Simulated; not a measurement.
# Si5F: a closer look at a trial structure

Computed with an electronic-structure code (DFT PBE, scalar-relativistic, plane waves, PAW, unless a step's input says otherwise).

### Step 1. The structure to begin with

Symmetry: P6/mmm, No. 191, hexagonal system. Conventional cell: a = 4.195 Å, b = 4.195 Å, c = 9.033 Å, α = 90.00°, β = 90.00°, γ = 120.00°. Si (site symmetry -6m2) is surrounded by 3 Si at 2.42 Å and 3 F at 2.42 Å. Si (site symmetry 6mm) is surrounded by 1 F at 2.19 Å and 1 Si at 2.32 Å. Si (site symmetry 6/mmm) has 2 Si at 2.32 Å as nearest neighbours. F (site symmetry 6/mmm) has 8 Si at 2.19 to 2.42 Å as nearest neighbours.

Coordinates:

```cif
data_structure
_symmetry_space_group_name_H-M 'P 1'
_symmetry_Int_Tables_number 1
_cell_length_a 4.1948
_cell_length_b 4.1948
_cell_length_c 9.0333
_cell_angle_alpha 90.000
_cell_angle_beta 90.000
_cell_angle_gamma 120.000
_cell_volume 137.66
loop_
_atom_site_label
_atom_site_type_symbol
_atom_site_fract_x
_atom_site_fract_y
_atom_site_fract_z
_atom_site_occupancy
Si1 Si 0.33333 0.66667 0.00000 1
Si2 Si 0.66667 0.33333 0.00000 1
Si3 Si 0.00000 0.00000 0.75731 1
Si4 Si 0.00000 0.00000 0.24269 1
Si5 Si 0.00000 0.00000 0.50000 1
F1 F 0.00000 0.00000 0.00000 1
```

It is the end of an earlier relaxation with the same method, from an invented guess; it needn't be the stable form of this composition. At a tolerance of 0.05 Å it has space group P6/mmm (No. 191); it has 22.94 Å³/atom, an uncorrected energy of +0.90 eV/atom over the elements.

### Step 2. Electronic structure at the relaxed geometry

input.yaml reads:

```yaml
crystal:
  lattice:
    - [4.1947768385, 0.0, 0.0]
    - [-2.0973884192, 3.6327833054, 0.0]
    - [0.0, 0.0, 9.0333171533]
  atoms:
    - { symbol: Si, position: [0.3333333333, 0.6666666667, 0.0] }
    - { symbol: Si, position: [0.6666666667, 0.3333333333, 0.0] }
    - { symbol: Si, position: [0.0, 0.0, 0.7573115635] }
    - { symbol: Si, position: [0.0, 0.0, 0.2426884365] }
    - { symbol: Si, position: [0.0, 0.0, 0.5] }
    - { symbol: F, position: [0.0, 0.0, 0.0] }
basis:
  ecutwfc: 420
kpoints:
  mp_grid: { grid: [12, 12, 4] }
  band_path:
    path:
      - [[0.0, 0.0, 0.0], [0.5, 0.0, 0.0], [0.33333333, 0.33333333, 0.0], [0.0, 0.0, 0.0], [0.0, 0.0, 0.5], [0.5, 0.0, 0.5], [0.33333333, 0.33333333, 0.5], [0.0, 0.0, 0.5]]
      - [[0.5, 0.0, 0.5], [0.5, 0.0, 0.0]]
      - [[0.33333333, 0.33333333, 0.5], [0.33333333, 0.33333333, 0.0]]
    npoints: 14
hamiltonian:
  xc: pbe
scf:
  occupations: { method: gaussian, width: 0.1 }
  n_extra_bands: 15
output:
  forces: true
  stress: true
  eigenvalues: true
  populations: true
  dos: { projected: true, de: 0.02, nscf_kmesh: { grid: [15, 15, 5] } }
  bader: true
  write_density: true
  write_potential: true
  elf: true
  volumetric_format: npy
```

Run with:

```sh
> dft run input.yaml --threads 1 --pin off --max-ram 2048MiB --backend cpu --events-out ev --progress --plain --runs-dir out
```

**Question.** How long does this run take on 1 thread of Arm Neoverse V2, shared host, and how much memory does it need?

About 64 s, with a peak of 0.54 GiB.
